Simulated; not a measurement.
# Mn3Cl: a trial structure relaxed, part 2 of 3

Aim: relax Mn3Cl from this start, anti-ReO3 type (Pm-3m, No. 221), and see where it ends.

DFT PBE, scalar-relativistic, plane waves, PAW. The steps go on from the part before.

## (3) Relaxing cell and atoms

input.yaml reads:

```yaml
crystal:
  lattice:
    - [4.345792357, 0.0, 0.0]
    - [0.0, 4.345792357, 0.0]
    - [0.0, 0.0, 4.345792357]
  atoms:
    - { symbol: Mn, position: [0.5, 0.0, 0.0], spin: 3.39 }
    - { symbol: Mn, position: [0.0, 0.5, 0.0], spin: 3.39 }
    - { symbol: Mn, position: [0.0, 0.0, 0.5], spin: 3.39 }
    - { symbol: Cl, position: [0.0, 0.0, 0.0] }
basis:
  ecutwfc: 420
kpoints:
  mp_grid: { grid: [10, 10, 10] }
hamiltonian:
  xc: pbe
scf:
  occupations: { method: gaussian, width: 0.1 }
output:
  forces: true
  stress: true
  eigenvalues: true
  populations: true
magnetization:
  spin_polarized: true
relax:
  adjacent_minimum: "off"
  f_tol: 0.01
  max_steps: 80
  cell: { stress_tol: 0.05 }
```

Run with:

```bash
> dft run input.yaml --threads 1 --pin off --max-ram 2560MiB --backend cpu --events-out ev --progress --plain --runs-dir out
```

Standard output:

```text
Warning: RAYON_NUM_THREADS=1 ignored (pool sized by the plan → 1); use --threads N
Engine: dft, x86_64-unknown-linux-gnu
Pseudopotentials: kind: paw
Pseudopotential: Mn, paw, valence charge 15, recommended cutoff 420 eV (normal), Mn.paw
Pseudopotential: Cl, paw, valence charge 7, recommended cutoff 420 eV (normal), Cl.paw
Functional definition: PBE
  parameter kappa = 0.804
  parameter beta = 0.06672455060314922
  exchange = pbe_x(kappa = kappa, mu = beta*pi^2/3)
  correlation = pbe_c(beta = beta)
Crystal: 4 atoms, lattice volume = 82.074 Å³
Basis set: ecut = 420 eV, 1575 PW (Γ), exchange–correlation on 60×60×60 points (8 copies of the dense FFT grid, shifted against one another)
Bands: 38, of which v1, the nominal top of the filled ones, is band 26 counted from 1 (25 counted from 0)
Symmetry: 48 space group operations
Space group: Pm-3m (ITA 221), of the structure as read, at distance tolerance 4.3e-5 Å
Magnetic group: BNS 221.92 (UNI 1594), of the structure as read, at distance tolerance 4.3e-5 Å
k-points: 56 of 1000
Non-local potential: Mn, projectors of the file, l = 0: 3, l = 1: 2, l = 2: 3, l = 3: 1
Non-local potential: Cl, projectors of the file, l = 0: 2, l = 1: 2, l = 2: 2
PAW form: soft (Blöchl's): semilocal exchange-correlation on the pseudo side does not see the compensation charge
PAW one-centre angular grid: Mn, 590 points (default); XC on 64 Gauss nodes
PAW one-centre angular grid: Cl, 110 points (default); XC on 64 Gauss nodes
Initial density: superposition of atomic densities (chi_scale 0.1, normalization cell, long waves kept (reshape's long-wave potential 0.01 eV rms))
Starting moments: Σ|m| = 10.17 μB on 3 of 4 sites
Initial wavefunctions: pseudopotential atomic-orbital guess
Functional: x = pbe(κ = 0.804, μ = 0.2195149727645171), c = pbe(β = 0.06672455060314922)
SCF iter   1: F=—  HF=-12769.060436 eV  |F-HF|=—  |Δ(HF+E_count)|=         —  Δρ=7.94e-2 (↑7.94e-2 ↓3.64e-2)  dr2=1.21e1  dr2_m=6.57e-1  M=9.981 μB ∫|m|=10.420 μB  β_m=0.30  ethr=3.10e-3  ⟨swp⟩=6.0  Hψ=15816  notcnv=0
Mixer restart at iter 1: flushing history
preconditioner: auto → Kerker (q_TF=auto, 2.528 Å⁻¹)  [metal: Δε(μ)=0.019 eV  Ē_g=7.081 eV  σ=0.100 eV  W_gap=0.11  n_scr=26 (ndim 8)  ℏωp=21.7 eV  f_vac=0.065  D(μ)=2.60/eV (n_scr^D=18)]
spin=Collinear: Kerker preconditioning applied to the charge; magnetization (m = ρ↑ − ρ↓) channel mixes plain (no charge-response kernel on spin).
SCF iter   2: F=—  HF=-12770.046006 eV  |F-HF|=—  |Δ(HF+E_count)|=   9.86e-1  Δρ=4.16e-2 (↑4.16e-2 ↓2.26e-2)  dr2=4.32e0  dr2_m=2.31e-1  M=9.936 μB ∫|m|=10.388 μB  β_m=0.46  ethr=3.10e-3  ⟨swp⟩=3.5  Hψ=8865  notcnv=0  defer=259
SCF iter   3: F=—  HF=-12770.765731 eV  |F-HF|=—  |Δ(HF+E_count)|=   7.20e-1  Δρ=1.44e-2 (↑1.44e-2 ↓8.79e-3)  dr2=5.06e-1  dr2_m=3.08e-2  M=9.957 μB ∫|m|=10.469 μB  β_m=0.52  ethr=3.10e-3  ⟨swp⟩=3.0  Hψ=8304  notcnv=0  defer=249
SCF iter   4: F=—  HF=-12770.915314 eV  |F-HF|=—  |Δ(HF+E_count)|=   1.50e-1  Δρ=4.39e-3 (↑4.39e-3 ↓3.86e-3)  dr2=2.78e-2  dr2_m=9.66e-4  M=9.955 μB ∫|m|=10.514 μB  β_m=0.76  ethr=9.73e-4  ⟨swp⟩=3.0  Hψ=8030  notcnv=0  defer=249
SCF iter   5: F=—  HF=-12770.919585 eV  |F-HF|=—  |Δ(HF+E_count)|=         —  Δρ=1.15e-3 (↑6.24e-4 ↓1.15e-3)  dr2=7.84e-4  dr2_m=2.11e-4  M=9.962 μB ∫|m|=10.549 μB  β_m=0.76  ethr=5.35e-5  ⟨swp⟩=2.0  Hψ=7367  notcnv=0  defer=249
Mixer restart at iter 5: flushing history
SCF iter   6: F=—  HF=-12770.919927 eV  |F-HF|=—  |Δ(HF+E_count)|=   3.43e-4  Δρ=3.93e-4 (↑3.75e-4 ↓3.93e-4)  dr2=1.09e-4  dr2_m=7.83e-5  M=9.962 μB ∫|m|=10.555 μB  β_m=0.88  ethr=1.51e-6  ⟨swp⟩=2.3  Hψ=5722  notcnv=0  defer=249
SCF iter   7: F=—  HF=-12770.920029 eV  |F-HF|=—  |Δ(HF+E_count)|=   1.02e-4  Δρ=3.82e-4 (↑3.82e-4 ↓2.50e-4)  dr2=2.14e-4  dr2_m=3.49e-6  M=9.962 μB ∫|m|=10.557 μB  β_m=0.70  ethr=2.10e-7  ⟨swp⟩=2.0  Hψ=6951  notcnv=0  defer=249
SCF iter   8: F=—  HF=-12770.919972 eV  |F-HF|=—  |Δ(HF+E_count)|=   5.70e-5  Δρ=5.99e-5 (↑5.99e-5 ↓3.13e-5)  dr2=4.38e-6  dr2_m=4.90e-7  M=9.962 μB ∫|m|=10.559 μB  β_m=0.85  ethr=2.10e-7  ⟨swp⟩=2.0  Hψ=6840  notcnv=0  defer=249
SCF iter   9: F=—  HF=-12770.919986 eV  |F-HF|=—  |Δ(HF+E_count)|=   1.37e-5  Δρ=1.82e-5 (↑1.82e-5 ↓1.15e-5)  dr2=7.72e-7  dr2_m=1.56e-8  M=9.962 μB ∫|m|=10.559 μB  β_m=0.92  ethr=8.42e-9  ⟨swp⟩=2.0  Hψ=5764  notcnv=0  defer=249
SCF iter  10: F=—  HF=-12770.919986 eV  |F-HF|=—  |Δ(HF+E_count)|=   7.50e-8  Δρ=1.04e-5 (↑1.04e-5 ↓3.81e-6)  dr2=1.57e-7  dr2_m=1.02e-8  M=9.962 μB ∫|m|=10.559 μB  β_m=0.96  ethr=1.48e-9  ⟨swp⟩=2.4  Hψ=6244  notcnv=0  defer=249
SCF iter  11: F=-12770.919986 eV  HF=-12770.919986 eV  |F-HF|=1.28e-8  |Δ(HF+E_count)|=   7.35e-9  Δρ=3.16e-6 (↑3.16e-6 ↓1.26e-6)  dr2=2.30e-8  dr2_m=1.15e-9  M=9.962 μB ∫|m|=10.559 μB  ethr=1.92e-10  ⟨swp⟩=8.9  Hψ=17192  notcnv=0
SCF 1 converged in 11 iterations: F = -12770.919986 eV  dr2 = 2.30e-8
relax step   1: F+E_penalty+E_count = -12770.91998579 eV  Δ(F+E_penalty+E_count) = +0.000e0 eV  max|allowed force component| = 1.329e-28 eV/Å  Δτ_max = 0.0000 Å  P = +0.475 GPa  Ω = 82.074 Å³  (11 SCF iters, dr2 threshold 1.00e-7 eV, accepted)
Crystal: 4 atoms, lattice volume = 82.370 Å³
Initial density: handed on by an earlier stage of this run
Starting moments: Σ|m| = 10.17 μB on 3 of 4 sites; this step starts from the density that it was given
Initial wavefunctions: those handed on with the density
iter 1 solved again at ethr=1.26e-7 eV; its pass at ethr=3.10e-3 eV (dr2=6.57e-5 eV) is discarded
SCF iter   1: F=—  HF=-12770.920551 eV  |F-HF|=—  |Δ(HF+E_count)|=         —  Δρ=3.22e-4 (↑3.22e-4 ↓8.87e-5)  dr2=4.01e-5  dr2_m=2.70e-5  M=9.965 μB ∫|m|=10.569 μB  β_m=0.65  ethr=1.26e-7  ⟨swp⟩=2.0  Hψ=18236  notcnv=0
preconditioner: auto → none  [metal: Δε(μ)=0.009 eV  Ē_g=7.826 eV  σ=0.100 eV  W_gap=0.05  n_scr=6 (ndim 8)  ℏωp=21.6 eV  f_vac=0.064  D(μ)=1.57/eV (n_scr^D=6)]
SCF iter   2: F=—  HF=-12770.920529 eV  |F-HF|=—  |Δ(HF+E_count)|=   2.17e-5  Δρ=1.59e-4 (↑1.59e-4 ↓1.47e-4)  dr2=5.82e-5  dr2_m=1.23e-6  M=9.965 μB ∫|m|=10.568 μB  β_m=0.36  ethr=7.72e-8  ⟨swp⟩=2.0  Hψ=7193  notcnv=0
SCF iter   3: F=—  HF=-12770.920537 eV  |F-HF|=—  |Δ(HF+E_count)|=   8.00e-6  Δρ=7.94e-5 (↑7.94e-5 ↓7.41e-5)  dr2=8.37e-7  dr2_m=4.26e-6  M=9.965 μB ∫|m|=10.569 μB  β_m=0.59  ethr=7.72e-8  ⟨swp⟩=2.6  Hψ=7089  notcnv=0
SCF iter   4: F=—  HF=-12770.920563 eV  |F-HF|=—  |Δ(HF+E_count)|=   2.56e-5  Δρ=3.68e-5 (↑1.00e-5 ↓3.68e-5)  dr2=1.71e-6  dr2_m=2.12e-7  M=9.965 μB ∫|m|=10.569 μB  β_m=0.70  ethr=1.61e-9  ⟨swp⟩=2.6  Hψ=7355  notcnv=0
SCF iter   5: F=—  HF=-12770.920569 eV  |F-HF|=—  |Δ(HF+E_count)|=   6.22e-6  Δρ=1.74e-5 (↑1.14e-5 ↓1.74e-5)  dr2=8.61e-7  dr2_m=3.79e-8  M=9.965 μB ∫|m|=10.570 μB  β_m=0.64  ethr=1.61e-9  ⟨swp⟩=2.4  Hψ=7874  notcnv=0
SCF iter   6: F=—  HF=-12770.920570 eV  |F-HF|=—  |Δ(HF+E_count)|=   6.46e-7  Δρ=5.83e-6 (↑5.83e-6 ↓5.73e-6)  dr2=1.00e-8  dr2_m=2.13e-8  M=9.965 μB ∫|m|=10.570 μB  β_m=0.80  ethr=1.61e-9  ⟨swp⟩=2.8  Hψ=6898  notcnv=0
SCF iter   7: F=-12770.920570 eV  HF=-12770.920570 eV  |F-HF|=3.91e-8  |Δ(HF+E_count)|=   3.13e-8  Δρ=4.00e-6 (↑4.00e-6 ↓3.77e-6)  dr2=4.77e-8  dr2_m=4.11e-10  M=9.965 μB ∫|m|=10.570 μB  ethr=1.93e-11  ⟨swp⟩=1.5  Hψ=12418  notcnv=0
SCF 2 converged in 7 iterations: F = -12770.920570 eV  dr2 = 4.77e-8
relax step   2: F+E_penalty+E_count = -12770.92056959 eV  Δ(F+E_penalty+E_count) = -5.838e-4 eV  max|allowed force component| = 5.180e-29 eV/Å  Δτ_max = 0.0000 Å  P = +0.228 GPa  Ω = 82.370 Å³  energy of the carried Pulay correction = -6.492e-5 eV  (7 SCF iters, dr2 threshold 4.00e-7 eV, accepted)
Crystal: 4 atoms, lattice volume = 82.647 Å³
iter 1 solved again at ethr=1.16e-7 eV; its pass at ethr=3.10e-3 eV (dr2=6.05e-5 eV) is discarded
SCF iter   1: F=—  HF=-12770.920693 eV  |F-HF|=—  |Δ(HF+E_count)|=         —  Δρ=3.03e-4 (↑3.03e-4 ↓8.30e-5)  dr2=3.52e-5  dr2_m=2.41e-5  M=9.968 μB ∫|m|=10.580 μB  β_m=0.65  ethr=1.16e-7  ⟨swp⟩=2.0  Hψ=18215  notcnv=0
preconditioner: auto → none  [metal: Δε(μ)=0.007 eV  Ē_g=7.812 eV  σ=0.100 eV  W_gap=0.04  n_scr=6 (ndim 8)  ℏωp=21.6 eV  f_vac=0.064  D(μ)=1.58/eV (n_scr^D=6)]
SCF iter   2: F=—  HF=-12770.920673 eV  |F-HF|=—  |Δ(HF+E_count)|=   1.97e-5  Δρ=1.49e-4 (↑1.49e-4 ↓1.37e-4)  dr2=5.07e-5  dr2_m=1.05e-6  M=9.968 μB ∫|m|=10.579 μB  β_m=0.36  ethr=6.78e-8  ⟨swp⟩=2.0  Hψ=7193  notcnv=0
SCF iter   3: F=—  HF=-12770.920680 eV  |F-HF|=—  |Δ(HF+E_count)|=   6.64e-6  Δρ=7.45e-5 (↑7.45e-5 ↓6.92e-5)  dr2=6.75e-7  dr2_m=3.75e-6  M=9.968 μB ∫|m|=10.579 μB  β_m=0.59  ethr=6.78e-8  ⟨swp⟩=2.6  Hψ=7089  notcnv=0
SCF iter   4: F=—  HF=-12770.920701 eV  |F-HF|=—  |Δ(HF+E_count)|=   2.12e-5  Δρ=3.42e-5 (↑9.39e-6 ↓3.42e-5)  dr2=1.48e-6  dr2_m=1.85e-7  M=9.968 μB ∫|m|=10.580 μB  β_m=0.68  ethr=1.30e-9  ⟨swp⟩=2.6  Hψ=7358  notcnv=0
SCF iter   5: F=—  HF=-12770.920706 eV  |F-HF|=—  |Δ(HF+E_count)|=   5.22e-6  Δρ=1.61e-5 (↑1.04e-5 ↓1.61e-5)  dr2=7.04e-7  dr2_m=3.42e-8  M=9.968 μB ∫|m|=10.580 μB  β_m=0.64  ethr=1.30e-9  ⟨swp⟩=2.3  Hψ=7598  notcnv=0
SCF iter   6: F=—  HF=-12770.920707 eV  |F-HF|=—  |Δ(HF+E_count)|=   6.34e-7  Δρ=5.31e-6 (↑5.21e-6 ↓5.31e-6)  dr2=7.54e-9  dr2_m=1.78e-8  M=9.968 μB ∫|m|=10.581 μB  β_m=0.80  ethr=1.30e-9  ⟨swp⟩=2.8  Hψ=7135  notcnv=0
SCF iter   7: F=-12770.920707 eV  HF=-12770.920707 eV  |F-HF|=3.03e-8  |Δ(HF+E_count)|=   2.73e-8  Δρ=3.50e-6 (↑3.50e-6 ↓3.32e-6)  dr2=3.70e-8  dr2_m=3.26e-10  M=9.968 μB ∫|m|=10.581 μB  ethr=1.45e-11  ⟨swp⟩=1.2  Hψ=13053  notcnv=0
SCF 3 converged in 7 iterations: F = -12770.920707 eV  dr2 = 3.70e-8
relax step   3: F+E_penalty+E_count = -12770.92070689 eV  Δ(F+E_penalty+E_count) = -1.373e-4 eV  max|allowed force component| = 1.144e-28 eV/Å  Δτ_max = 0.0000 Å  P = +0.003 GPa  Ω = 82.647 Å³  energy of the carried Pulay correction = -1.253e-4 eV  (7 SCF iters, dr2 threshold 1.30e-7 eV, accepted)
Initial wavefunctions: pseudopotential atomic-orbital guess (no wavefunctions were taken with the density)
iter 1 solved again at ethr=5.71e-7 eV; its pass at ethr=3.10e-3 eV (dr2=2.97e-4 eV) is discarded
SCF iter   1: F=—  HF=-12770.920831 eV  |F-HF|=—  |Δ(HF+E_count)|=         —  Δρ=8.77e-6 (↑6.66e-6 ↓8.77e-6)  dr2=6.50e-8  dr2_m=1.54e-8  M=9.968 μB ∫|m|=10.581 μB  β_m=0.65  ethr=5.71e-7  ⟨swp⟩=3.0  Hψ=27991  notcnv=0
eigensolver tolerance schedule: the retry pair's looser diagonalisation over-reported the residual by 4561.79 of it (diagonalisation noise at 5.24 of the residual, at the tolerance the schedule requests for it); recorded, not acted on — ethr = c·dr2/N_el stays at c = 1.0e-1
preconditioner: auto → none  [metal: Δε(μ)=0.015 eV  Ē_g=7.813 eV  σ=0.100 eV  W_gap=0.08  n_scr=6 (ndim 8)  ℏωp=21.6 eV  f_vac=0.064  D(μ)=1.58/eV (n_scr^D=6)]
SCF iter   2: F=—  HF=-12770.920832 eV  |F-HF|=—  |Δ(HF+E_count)|=   1.20e-6  Δρ=3.80e-6 (↑3.48e-6 ↓3.80e-6)  dr2=1.64e-8  dr2_m=1.82e-9  M=9.968 μB ∫|m|=10.581 μB  β_m=0.47  ethr=1.25e-10  ⟨swp⟩=3.0  Hψ=8436  notcnv=0
SCF iter   3: F=—  HF=-12770.920832 eV  |F-HF|=—  |Δ(HF+E_count)|=   2.69e-8  Δρ=2.59e-6 (↑2.59e-6 ↓1.98e-6)  dr2=5.49e-9  dr2_m=1.64e-9  M=9.968 μB ∫|m|=10.581 μB  β_m=0.44  ethr=3.15e-11  ⟨swp⟩=2.0  Hψ=7190  notcnv=0
SCF iter   4: F=—  HF=-12770.920832 eV  |F-HF|=—  |Δ(HF+E_count)|=   1.47e-8  Δρ=6.62e-7 (↑5.92e-7 ↓6.62e-7)  dr2=1.96e-10  dr2_m=2.07e-10  M=9.968 μB ∫|m|=10.581 μB  β_m=0.72  ethr=1.06e-11  ⟨swp⟩=2.0  Hψ=5071  notcnv=0
SCF iter   5: F=—  HF=-12770.920832 eV  |F-HF|=—  |Δ(HF+E_count)|=   3.71e-9  Δρ=3.00e-7 (↑1.07e-7 ↓3.00e-7)  dr2=1.02e-10  dr2_m=1.31e-11  M=9.968 μB ∫|m|=10.581 μB  β_m=0.84  ethr=1.00e-12  ⟨swp⟩=2.2  Hψ=6085  notcnv=0
SCF iter   6: F=—  HF=-12770.920832 eV  |F-HF|=—  |Δ(HF+E_count)|=  3.78e-10  Δρ=8.98e-8 (↑8.98e-8 ↓6.07e-8)  dr2=1.22e-11  dr2_m=2.51e-12  M=9.968 μB ∫|m|=10.581 μB  β_m=0.77  ethr=1.00e-12  ⟨swp⟩=2.0  Hψ=5413  notcnv=0
SCF iter   7: F=-12770.920832 eV  HF=-12770.920832 eV  |F-HF|=5.46e-12  |Δ(HF+E_count)|=  3.64e-12  Δρ=4.82e-8 (↑2.82e-8 ↓4.82e-8)  dr2=6.29e-12  dr2_m=4.01e-13  M=9.968 μB ∫|m|=10.581 μB  ethr=1.00e-12  ⟨swp⟩=3.0  Hψ=12601  notcnv=0
SCF 4 converged in 7 iterations: F = -12770.920832 eV  dr2 = 6.29e-12
relax step   4: F+E_penalty+E_count = -12770.92083215 eV  Δ(F+E_penalty+E_count) = -1.253e-4 eV  max|allowed force component| = 8.756e-29 eV/Å  Δτ_max = 0.0000 Å  P = +0.002 GPa  Ω = 82.647 Å³  stress off target by 2.04e-3 GPa  SCF on the basis re-selected at this cell (its energy is not comparable with the rows above)  (7 SCF iters)
basis re-selected at this cell: Δ(F+E_penalty+E_count) = -1.253e-4 eV, ΔP = -0.001 GPa vs the last step (what re-selecting the basis moved, of the pressure what is left beyond the Pulay correction that the steps carried, after the strain that the cell walked since its last selection, with what the two solves' SCF thresholds leave and, on support functions, any second-order correction that the steps lacked; it is no measure of the basis error at this ecutwfc). This SCF's stress stands 2.04e-3 GPa from its target on what of the cell is left free (relax.cell.stress_tol is 5.00e-2 GPa) and its largest allowed force component is 8.76e-29 eV/Å (relax.f_tol is 1.00e-2 eV/Å): within both
SCF converged after 7 iterations
Magnetization: 9.9683 μB (30.9842 up, 21.0158 down)
Absolute magnetization: 10.5804 μB (∫|ρ↑−ρ↓|, with the PAW one-centre terms)
Spin contamination: 0.3190 ħ² per cell (⟨S²⟩ above its minimum at these occupations)
Per-site moments (μB) at R_I (Å): [(3.0947815669933427, 0.8983983622218267), (3.0947815669933445, 0.8983983622218267), (3.0947815669933454, 0.8983983622218267), (-0.010804214266337054, 0.8983983622218267)]
Free energy (F): -12770.920832 eV
Harris-Foulkes:  -12770.920832 eV  (|F-HF|=5.46e-12)
Internal energy: -12770.912931 eV  (E = F + TS)
E sigma→0 (E₀):  -12770.916882 eV
Entropy (-TS):   -0.007901 eV (-1.975 meV/atom)
Fermi energy:    8.890544 eV
--- Per-component energies (eV) ---
  E_band       = -998.055807
  E_kinetic    = 1080.152554
  E_local      = -8247.348906  (includes V_loc(G=0)·N_el)
  E_nonlocal   = 780.517940
  E_hartree    = 3432.867620
  E_xc         = -441.342746
  E_vxc        = -549.657719  (∫ρ·V_xc dr)
  E_paw        = -4580.619968  (= ΣΔE_a)
  E_vpaw       = -927.455178  (= ΣTr[D̂ρ^β])
  E_aug_tail   = 0.000058  (compensation charges beyond the density's cutoff)
  E_ewald      = -4795.139483
  E_smearing   = -0.007901  (= −TS)
  E_closure    = -0.000000  (closes the sum)
  Σ components = -12770.920832   (vs F -12770.920832, Δ=0.00e0)
--- Forces (eV/Å), atoms counted from 1 ---
  atom   1  Mn     0.00000000    -0.00000000    -0.00000000
  atom   2  Mn     0.00000000    -0.00000000    -0.00000000
  atom   3  Mn     0.00000000    -0.00000000     0.00000000
  atom   4  Cl    -0.00000000    -0.00000000     0.00000000
  max |Σ_I F_I| component: 1.21e-28 eV/Å
--- Stress (GPa, compression-positive) ---
        0.002038      -0.000000       0.000000
       -0.000000       0.002038       0.000000
        0.000000       0.000000       0.002038
  P = ⅓ Tr σ = 0.0020 GPa (0.020 kbar)
--- Band table (eV; the first three rows and the last of 112) ---
  k-point 0 ↑: bands = ["-71.7952", "-71.7856", "-71.7856", "-40.6220", "-40.6220", "-40.6220", "-40.6052", "-40.6052", "-40.6052", "-40.5236", "-40.5236", "-40.5236", "-11.4708", "0.8683", "0.8683", "0.8683", "4.7632", "5.2814", "5.2814", "5.2814", "6.0633", "6.0633", "6.4104", "6.4104", "7.1025", "7.1025", "7.1025", "7.7078", "7.7804", "7.7804", "7.7804", "9.4739", "12.2258", "12.2258", "13.8189", "13.8189", "13.8189", "17.9857"]
  k-point 1 ↑: bands = ["-71.7950", "-71.7858", "-71.7856", "-40.6214", "-40.6214", "-40.6212", "-40.6053", "-40.6053", "-40.6052", "-40.5247", "-40.5240", "-40.5240", "-11.4484", "0.6689", "0.8462", "0.8462", "4.8414", "5.2912", "5.3442", "5.3442", "6.1005", "6.1023", "6.4143", "6.5316", "7.0911", "7.0993", "7.0993", "7.6826", "7.7607", "7.7607", "7.7804", "9.5405", "11.8778", "12.2532", "13.8529", "13.8529", "14.1173", "17.3513"]
  k-point 2 ↑: bands = ["-71.7944", "-71.7864", "-71.7856", "-40.6198", "-40.6198", "-40.6191", "-40.6059", "-40.6059", "-40.6053", "-40.5277", "-40.5251", "-40.5251", "-11.3887", "0.2054", "0.7901", "0.7901", "5.0517", "5.3175", "5.5121", "5.5121", "6.1434", "6.2020", "6.4287", "6.8125", "7.0605", "7.0929", "7.0929", "7.6086", "7.7037", "7.7037", "7.7805", "9.6798", "11.3314", "12.3352", "13.9333", "13.9333", "14.6792", "16.5772"]
  k-point 55 ↓: bands = ["-68.1633", "-68.1633", "-68.1633", "-37.4265", "-37.3046", "-37.3046", "-36.9066", "-36.9066", "-36.9066", "-36.8545", "-36.8545", "-36.8545", "-10.6766", "-0.5745", "-0.5745", "-0.5745", "8.3307", "9.0528", "9.0528", "9.0528", "9.2185", "9.2185", "9.2185", "9.4570", "9.4570", "9.4570", "10.8061", "10.8061", "11.0102", "11.0102", "11.0102", "11.8454", "11.8454", "11.8454", "15.0794", "16.3040", "16.3040", "16.3040"]
--- Relaxed structure (3 steps of the walk, 3 accepted, 1 SCFs on fresh bases) ---
  F+E_penalty+E_count = -12770.92083215 eV   max|allowed force component| = 8.756e-29 eV/Å   (the final SCF, on the basis selected at the relaxed cell)
  cell:  # Å, volume = 82.6466 Å³
    - [4.3558708471361305, -2.908956686834887e-34, -2.5679065925163143e-34]
    - [-2.908956686834887e-34, 4.3558708471361305, -8.024708101613482e-36]
    - [-2.728400754548584e-34, -8.024708101613482e-36, 4.3558708471361305]
  atoms:
    - { symbol: Mn, position: [0.49999999999999994, 1.0502233787831997e-35, 4.61636650014711e-37] }
    - { symbol: Mn, position: [2.192774087600077e-36, 0.49999999999999994, 2.308183250154131e-36] }
    - { symbol: Mn, position: [-1.5003191127325175e-36, -1.9042511813592716e-35, 0.49999999999999994] }
    - { symbol: Cl, position: [-6.578322261913478e-36, 4.50095733787596e-36, -1.3849099500709818e-36] }
--- Löwdin populations: 4 sites ---
  site symbol       q [e]    m [muB]
     0     Mn     14.6843     3.4324
     1     Mn     14.6843     3.4324
     2     Mn     14.6843     3.4324
     3     Cl      6.8863     0.0436
  spilling = 0.020400 (of n_electrons = 52.000000)
```

Wall time 41 s (1 thread of Intel Xeon 6975P-C (Granite Rapids), shared host); peak memory 0.57 GiB.

The steps of the relaxation:

| step | energy from step 1 (eV/cell) | largest force component (eV/Å) | pressure (GPa) | volume (Å³) |
| --- | --- | --- | --- | --- |
| 1 | 0.0000 | 0.0000 | 0.47 | 82.07 |
| 2 | -0.0006 | 0.0000 | 0.23 | 82.37 |
| 3 | -0.0007 | 0.0000 | 0.00 | 82.65 |
| 4 | -0.0008 | 0.0000 | 0.00 | 82.65 |

Step 1 is the start. Step 4 repeats the geometry before it on a plane-wave basis chosen anew for that cell, so its energy need not be comparable with the rows above.

|  | before | after | change |
| --- | --- | --- | --- |
| a (Å) | 4.346 | 4.356 | +0.2 % |
| b (Å) | 4.346 | 4.356 | +0.2 % |
| c (Å) | 4.346 | 4.356 | +0.2 % |
| volume (Å³/atom) | 20.52 | 20.66 | +0.7 % |
| shortest distance (Å) | 2.173 | 2.178 | +0.2 % |
| space group (0.01 Å) | Pm-3m | Pm-3m | same |

Forces and stress were held to the start's 48 operations: a distortion of lower symmetry was not tested.

Per atom:

```tsv
atom	moment in the atom's sphere (μB)	Löwdin electrons
Mn1	3.09	14.68
Mn2	3.09	14.68
Mn3	3.09	14.68
Cl4	-0.01	6.89
```

The Löwdin counts miss 1.06 of the 52 electrons, which the atomic orbitals do not span, so they are no charges.

[end of part 2 of 3]
